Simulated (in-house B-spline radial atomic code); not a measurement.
**Cn¹⁸⁺: excited configurations**

Wanted: excitation energies of Cn¹⁸⁺ as differences of total energies (ΔSCF).

Method: Dirac-Hartree-Fock, average of configuration, Fermi nucleus, basis-set limit. Code: in-house B-spline radial atomic code version 1.

### 1 What is computed

- element: copernicium (Z = 112)
- charge: +18
- electrons: 94
- configuration: [Rn] 5f8
- Hamiltonian: Dirac-Coulomb
- nucleus: Fermi, rms radius 6.072 fm

The outer shells:

[Rn] 5f8
```
[Rn] core
5f [↑↓][↑ ][↑ ][↑ ][↑ ][↑ ][↑ ]
```

The boxes draw the filling by Hund's rule, which heavy ions in jj coupling don't follow; these runs average over all states of the configuration.

The configuration is taken from the isoelectronic series, and need not be the lowest at this charge.

Settings of the run:

```ini
Z = 112
electrons = 94.0
configuration = [Rn] 5f8
hamiltonian = dirac
method = hf
spin_polarised = False
nucleus = fermi
rms_radius = 6.071585889341805
mass_number = 285
atomic_mass = 285.177227
speed_of_light = 137.035999084
```

From the earlier run of the reference: total energy -47215.147020 hartree. Levels, eight at most:

```csv
orbital,occupation,energy (eV),<r> (bohr)
5p3/2,4,-873.37,0.5365
5d3/2,4,-700.28,0.5629
5d5/2,6,-667.14,0.5847
6s1/2,2,-501.32,0.8580
5f5/2,3.42857,-463.90,0.6398
5f7/2,4.57143,-456.32,0.6509
6p1/2,2,-450.83,0.8896
6p3/2,4,-383.83,1.024
```

### 2 Configuration [Xe] 4f13 5d10 5f8 6s2 6p6 9p1

Settings: those of step 1 with these lines changed.

```diff
@@ -2,3 +2,3 @@
 electrons = 94.0
-configuration = [Rn] 5f8
+configuration = [Xe] 4f13 5d10 5f8 6s2 6p6 9p1
 hamiltonian = dirac
```

The program writes no log. Results of the run, from its result record (rounded, main fields):

```text
{
  "status": "converged",
  "iterations": 9,
  "energy [hartree]": {"total": -47166.8640685, "kinetic": 67318.8738538, "nuclear": -129099.029634, "coulomb": 15263.5307928, "exact_exchange": -650.239081207},
  "breit [hartree]": {"gaunt": 88.71745, "retardation": -8.976573, "frequency_dependence": -2.559485},
  "qed [hartree]": {"uehling": -30.99336, "wichmann_kroll": 1.958364},
  "recoil [hartree]": 0.04390514,
  "orbitals [hartree, bohr; first row names the columns]": [
    ["name", "occ", "eps", "<r>"],
    ["1s1/2", 2.0, -7088.0808, 0.0098231],
    ["2s1/2", 2.0, -1462.3983, 0.04027],
    ["2p1/2", 2.0, -1423.1798, 0.031275],
    ["2p3/2", 4.0, -1024.6596, 0.044634],
    ["3s1/2", 2.0, -408.50953, 0.10671],
    ["3p1/2", 2.0, -389.66451, 0.098711],
    ["3p3/2", 4.0, -292.63363, 0.12238],
    ["3d3/2", 4.0, -263.52889, 0.10445],
    ["3d5/2", 6.0, -247.04272, 0.11088],
    ["4s1/2", 2.0, -130.54931, 0.22853],
    ["4p1/2", 2.0, -121.34101, 0.22406],
    ["4p3/2", 4.0, -93.227507, 0.26598],
    ["4d3/2", 4.0, -78.936573, 0.2573],
    ["4d5/2", 6.0, -74.353213, 0.26849],
    ["5s1/2", 2.0, -45.893812, 0.44923],
    ["5p1/2", 2.0, -41.644415, 0.45572],
    ["5p3/2", 4.0, -33.324485, 0.53152],
    ["4f5/2", 5.5714, -55.824727, 0.24733],
    ["4f7/2", 7.4286, -54.486842, 0.25248],
    ["5d3/2", 4.0, -26.919196, 0.55595],
    ["5d5/2", 6.0, -25.663685, 0.57724],
    ["5f5/2", 3.4286, -18.118885, 0.62625],
    ["5f7/2", 4.5714, -17.825165, 0.63693],
    ["6s1/2", 2.0, -19.231473, 0.84588],
    ["6p1/2", 2.0, -17.343269, 0.87547],
    ["6p3/2", 4.0, -14.777097, 1.0058],
    ["9p1/2", 0.33333, -4.3213551, 3.2807],
    ["9p3/2", 0.66667, -4.0239648, 3.5246]
  ],
  "sum_r [bohr^k]": {"-1": 1153.561, "1": 35.77888, "2": 32.98953},
  "energy_minus_base [hartree]": 48.2829514
}
```

Run time: 1 s. Hardware: 1 thread, shared host.

energy_minus_base is the energy less that of the reference run.

### 3 [Rn] 5f7 9d1

Settings: those of step 2 with these lines changed.

```diff
@@ -2,3 +2,3 @@
 electrons = 94.0
-configuration = [Xe] 4f13 5d10 5f8 6s2 6p6 9p1
+configuration = [Rn] 5f7 9d1
 hamiltonian = dirac
```

Results of the run:

```text
{
  "status": "converged",
  "iterations": 9,
  "energy [hartree]": {"total": -47201.9484439, "kinetic": 67347.3205668, "nuclear": -129239.847963, "coulomb": 15344.8824085, "exact_exchange": -654.303456752},
  "breit [hartree]": {"gaunt": 88.73263, "retardation": -8.975796, "frequency_dependence": -2.557553},
  "qed [hartree]": {"uehling": -30.98918, "wichmann_kroll": 1.958097},
  "recoil [hartree]": 0.04389597,
  "orbitals [hartree, bohr; first row names the columns]": [
    ["name", "occ", "eps", "<r>"],
    ["1s1/2", 2.0, -7086.7825, 0.0098231],
    ["2s1/2", 2.0, -1461.02, 0.040269],
    ["2p1/2", 2.0, -1421.8217, 0.031274],
    ["2p3/2", 4.0, -1023.27, 0.044632],
    ["3s1/2", 2.0, -407.0688, 0.10672],
    ["3p1/2", 2.0, -388.22805, 0.09872],
    ["3p3/2", 4.0, -291.22001, 0.12242],
    ["3d3/2", 4.0, -262.11104, 0.10448],
    ["3d5/2", 6.0, -245.62695, 0.11092],
    ["4s1/2", 2.0, -129.45486, 0.22897],
    ["4p1/2", 2.0, -120.24403, 0.22454],
    ["4p3/2", 4.0, -92.293592, 0.26676],
    ["4d3/2", 4.0, -77.998474, 0.25825],
    ["4d5/2", 6.0, -73.453964, 0.26955],
    ["5s1/2", 2.0, -45.46422, 0.45151],
    ["5p1/2", 2.0, -41.222081, 0.45829],
    ["5p3/2", 4.0, -33.025096, 0.53474],
    ["4f5/2", 6.0, -54.751399, 0.24904],
    ["4f7/2", 8.0, -53.429262, 0.25429],
    ["5d3/2", 4.0, -26.630904, 0.56024],
    ["5d5/2", 6.0, -25.399775, 0.5817],
    ["6s1/2", 2.0, -19.154282, 0.84998],
    ["6p1/2", 2.0, -17.273631, 0.87999],
    ["6p3/2", 4.0, -14.732742, 1.0104],
    ["5f5/2", 3.0, -17.926067, 0.63326],
    ["5f7/2", 4.0, -17.641648, 0.64397],
    ["9d3/2", 0.4, -3.634398, 3.804],
    ["9d5/2", 0.6, -3.58109, 3.8622]
  ],
  "sum_r [bohr^k]": {"-1": 1154.818, "1": 35.98408, "2": 36.09426},
  "energy_minus_base [hartree]": 13.198576
}
```

Wall time 1.1 s (1 thread, shared host).

### 4 Run with [Xe] 4f14 5d10 5f8 6s2 6p5 9f1

Settings: those of step 3 with these lines changed.

```diff
@@ -2,3 +2,3 @@
 electrons = 94.0
-configuration = [Rn] 5f7 9d1
+configuration = [Xe] 4f14 5d10 5f8 6s2 6p5 9f1
 hamiltonian = dirac
```

Results of the run:

```text
{
  "status": "converged",
  "iterations": 9,
  "energy [hartree]": {"total": -47203.3307564, "kinetic": 67343.0677844, "nuclear": -129263.527854, "coulomb": 15371.6461914, "exact_exchange": -654.516877765},
  "breit [hartree]": {"gaunt": 88.6998, "retardation": -8.971306, "frequency_dependence": -2.555443},
  "qed [hartree]": {"uehling": -30.987, "wichmann_kroll": 1.957933},
  "recoil [hartree]": 0.04389552,
  "orbitals [hartree, bohr; first row names the columns]": [
    ["name", "occ", "eps", "<r>"],
    ["1s1/2", 2.0, -7086.5424, 0.0098231],
    ["2s1/2", 2.0, -1460.7127, 0.040268],
    ["2p1/2", 2.0, -1421.5277, 0.031273],
    ["2p3/2", 4.0, -1022.9534, 0.044631],
    ["3s1/2", 2.0, -406.70572, 0.10672],
    ["3p1/2", 2.0, -387.86761, 0.09872],
    ["3p3/2", 4.0, -290.85722, 0.12242],
    ["3d3/2", 4.0, -261.75491, 0.10448],
    ["3d5/2", 6.0, -245.26863, 0.11092],
    ["4s1/2", 2.0, -129.10842, 0.229],
    ["4p1/2", 2.0, -119.89636, 0.22458],
    ["4p3/2", 4.0, -91.95667, 0.26684],
    ["4d3/2", 4.0, -77.664406, 0.25832],
    ["4d5/2", 6.0, -73.12236, 0.26964],
    ["5s1/2", 2.0, -45.175168, 0.45216],
    ["5p1/2", 2.0, -40.940106, 0.4595],
    ["5p3/2", 4.0, -32.780242, 0.53685],
    ["4f5/2", 6.0, -54.41891, 0.24913],
    ["4f7/2", 8.0, -53.097971, 0.25439],
    ["5d3/2", 4.0, -26.418396, 0.56173],
    ["5d5/2", 6.0, -25.198481, 0.58351],
    ["5f5/2", 3.4286, -17.716596, 0.63693],
    ["5f7/2", 4.5714, -17.437924, 0.6479],
    ["6s1/2", 2.0, -18.960995, 0.85289],
    ["6p1/2", 1.6667, -17.1457, 0.88369],
    ["6p3/2", 3.3333, -14.648633, 1.0149],
    ["9f5/2", 0.42857, -3.0967075, 4.3193],
    ["9f7/2", 0.57143, -3.081673, 4.3421]
  ],
  "sum_r [bohr^k]": {"-1": 1155.029, "1": 36.23892, "2": 40.27268},
  "energy_minus_base [hartree]": 11.8162635
}
```

Run time: 1.1 s. Hardware: 1 thread, shared host.

### 5 Configuration [Xe] 4f14 5d9 5f8 6s2 6p6 9d1

Settings: those of step 4 with these lines changed.

```diff
@@ -2,3 +2,3 @@
 electrons = 94.0
-configuration = [Xe] 4f14 5d10 5f8 6s2 6p5 9f1
+configuration = [Xe] 4f14 5d9 5f8 6s2 6p6 9d1
 hamiltonian = dirac
```

Results of the run:

```text
{
  "status": "converged",
  "iterations": 9,
  "energy [hartree]": {"total": -47193.8604331, "kinetic": 67338.252683, "nuclear": -129213.688634, "coulomb": 15334.4682759, "exact_exchange": -652.892757941},
  "breit [hartree]": {"gaunt": 88.70263, "retardation": -8.971136, "frequency_dependence": -2.557286},
  "qed [hartree]": {"uehling": -30.98992, "wichmann_kroll": 1.958142},
  "recoil [hartree]": 0.04390304,
  "orbitals [hartree, bohr; first row names the columns]": [
    ["name", "occ", "eps", "<r>"],
    ["1s1/2", 2.0, -7087.0223, 0.0098231],
    ["2s1/2", 2.0, -1461.2325, 0.040268],
    ["2p1/2", 2.0, -1422.0439, 0.031273],
    ["2p3/2", 4.0, -1023.4737, 0.04463],
    ["3s1/2", 2.0, -407.19868, 0.10672],
    ["3p1/2", 2.0, -388.36521, 0.098714],
    ["3p3/2", 4.0, -291.34411, 0.12241],
    ["3d3/2", 4.0, -262.24555, 0.10448],
    ["3d5/2", 6.0, -245.75658, 0.11092],
    ["4s1/2", 2.0, -129.55741, 0.22897],
    ["4p1/2", 2.0, -120.34517, 0.22454],
    ["4p3/2", 4.0, -92.395925, 0.26674],
    ["4d3/2", 4.0, -78.094483, 0.25851],
    ["4d5/2", 6.0, -73.549393, 0.26985],
    ["5s1/2", 2.0, -45.513597, 0.45119],
    ["5p1/2", 2.0, -41.256169, 0.45791],
    ["5p3/2", 4.0, -33.041724, 0.53437],
    ["4f5/2", 6.0, -54.858626, 0.24898],
    ["4f7/2", 8.0, -53.536283, 0.25423],
    ["5d3/2", 3.6, -26.712959, 0.55946],
    ["5d5/2", 5.4, -25.481196, 0.58079],
    ["5f5/2", 3.4286, -17.945195, 0.63255],
    ["5f7/2", 4.5714, -17.659057, 0.6432],
    ["6s1/2", 2.0, -19.17605, 0.84934],
    ["6p1/2", 2.0, -17.294329, 0.87927],
    ["6p3/2", 4.0, -14.74807, 1.0095],
    ["9d3/2", 0.4, -3.6358389, 3.8025],
    ["9d5/2", 0.6, -3.5824843, 3.8607]
  ],
  "sum_r [bohr^k]": {"-1": 1154.584, "1": 36.02771, "2": 36.14477},
  "energy_minus_base [hartree]": 21.2865868
}
```

Wall time 1.1 s (1 thread, shared host).

### 6 Run with [Xe] 4f14 5d10 5f8 6s2 6p5 6g1

Settings: those of step 5 with these lines changed.

```diff
@@ -2,3 +2,3 @@
 electrons = 94.0
-configuration = [Xe] 4f14 5d9 5f8 6s2 6p6 9d1
+configuration = [Xe] 4f14 5d10 5f8 6s2 6p5 6g1
 hamiltonian = dirac
```

Results of the run:

```text
{
  "status": "converged",
  "iterations": 9,
  "energy [hartree]": {"total": -47206.4446345, "kinetic": 67345.845852, "nuclear": -129304.053042, "coulomb": 15406.372484, "exact_exchange": -654.609928434},
  "breit [hartree]": {"gaunt": 88.69636, "retardation": -8.970837, "frequency_dependence": -2.555349},
  "qed [hartree]": {"uehling": -30.98682, "wichmann_kroll": 1.957922},
  "recoil [hartree]": 0.04389928,
  "orbitals [hartree, bohr; first row names the columns]": [
    ["name", "occ", "eps", "<r>"],
    ["1s1/2", 2.0, -7086.1788, 0.0098231],
    ["2s1/2", 2.0, -1460.3459, 0.040268],
    ["2p1/2", 2.0, -1421.1617, 0.031273],
    ["2p3/2", 4.0, -1022.5861, 0.044631],
    ["3s1/2", 2.0, -406.33102, 0.10672],
    ["3p1/2", 2.0, -387.49391, 0.098719],
    ["3p3/2", 4.0, -290.48023, 0.12242],
    ["3d3/2", 4.0, -261.38032, 0.10448],
    ["3d5/2", 6.0, -244.89317, 0.11092],
    ["4s1/2", 2.0, -128.72007, 0.229],
    ["4p1/2", 2.0, -119.50866, 0.22458],
    ["4p3/2", 4.0, -91.567439, 0.26684],
    ["4d3/2", 4.0, -77.27636, 0.25832],
    ["4d5/2", 6.0, -72.734071, 0.26964],
    ["5s1/2", 2.0, -44.793593, 0.45229],
    ["5p1/2", 2.0, -40.559879, 0.45966],
    ["5p3/2", 4.0, -32.408715, 0.53715],
    ["4f5/2", 6.0, -54.032483, 0.24914],
    ["4f7/2", 8.0, -52.711318, 0.2544],
    ["5d3/2", 4.0, -26.05091, 0.56217],
    ["5d5/2", 6.0, -24.833447, 0.58402],
    ["5f5/2", 3.4286, -17.35866, 0.63798],
    ["5f7/2", 4.5714, -17.081132, 0.64901],
    ["6s1/2", 2.0, -18.624699, 0.85423],
    ["6p1/2", 1.6667, -16.813333, 0.88535],
    ["6p3/2", 3.3333, -14.330178, 1.0175],
    ["6g7/2", 0.44444, -6.2107719, 1.728],
    ["6g9/2", 0.55556, -6.2008812, 1.7313]
  ],
  "sum_r [bohr^k]": {"-1": 1155.391, "1": 33.66612, "2": 22.7332},
  "energy_minus_base [hartree]": 8.70238541
}
```

It took 1.3 s on 1 thread, shared host.

Radial density 4πr²n(r) and radial functions P(r) = rR(r):

```csv
r (bohr),4πr²n,5f7/2,6p3/2,6g9/2
0.00132,95.84,0.0000,0.0065,0.0000
0.00205,137.0,0.0000,0.0139,0.0000
0.00320,178.6,0.0000,0.0293,0.0000
0.00499,202.9,0.0000,0.0593,0.0000
0.00777,194.6,0.0002,0.1125,0.0000
0.0121,171.1,0.0011,0.1927,0.0000
0.0189,187.6,0.0052,0.2758,0.0000
0.0294,226.8,0.0226,0.2715,0.0002
0.0459,196.5,0.0864,0.0457,0.0012
0.0715,212.1,0.2663,-0.3244,0.0070
0.112,204.1,0.6079,-0.2584,0.0331
0.174,165.2,0.8276,0.4169,0.1186
0.271,142.8,0.2778,0.2237,0.3121
0.422,71.49,-0.9577,-0.7484,0.5550
0.658,49.30,-1.3780,0.2231,0.5372
1.03,14.82,-0.6277,1.2445,-0.0922
1.60,1.652,-0.0847,0.4515,-0.8492
2.49,0.2943,-0.0018,0.0231,-0.5420
3.89,0.002409,0.0000,0.0001,-0.0494
6.06,7.076e-08,0.0000,0.0000,-0.0003
```

Clear maxima of the radial density (full grid of the record): 0.0062, 0.029, 0.089, 0.22 bohr.

X-ray form factor of the spherical density:

```csv
sinθ/λ (1/Å),f (electrons)
0,94.000
0.1,92.374
0.2,88.014
0.3,82.018
0.4,75.371
0.6,62.554
0.8,52.326
1,44.824
1.4,34.697
1.8,27.736
2.5,19.236
4,12.023
6,7.473
```

### 7 Energies above the reference

| net move | configuration | energy above the reference (eV) | largest <r> (bohr) |
| --- | --- | --- | --- |
| 6p → 6g | [Xe] 4f14 5d10 5f8 6s2 6p5 6g1 | 236.80 | 1.73 |
| 6p → 9f | [Xe] 4f14 5d10 5f8 6s2 6p5 9f1 | 321.54 | 4.34 |
| 5f → 9d | [Rn] 5f7 9d1 | 359.15 | 3.86 |
| 5d → 9d | [Xe] 4f14 5d9 5f8 6s2 6p6 9d1 | 579.24 | 3.86 |
| 4f → 9p | [Xe] 4f13 5d10 5f8 6s2 6p6 9p1 | 1313.85 | 3.52 |

Quantum defects of the promoted electron, δ = n − ζ/√(−2ε) with ζ = 19 and ε its orbital energy in hartree:

| promotion | δ |
| --- | --- |
| 6p → 9f | 1.355 |
| 5f → 9d | 1.921 |
| 5d → 9d | 1.923 |
| 4f → 9p | 2.384 |

What this shows: The energies run from 236.80 eV (6p → 6g) to 1313.85 eV (4f → 9p). 2 of them lie more than 2 % above the ionisation threshold that Koopmans' theorem gives (383.83 eV), where such states can decay by emitting an electron. Two partly filled shells share a symmetry and can mix in the average, which may lower the energy, for: 6p → 9f; 5d → 9d; 4f → 9p. These are averages over configurations, without correlation, not spectroscopic levels.
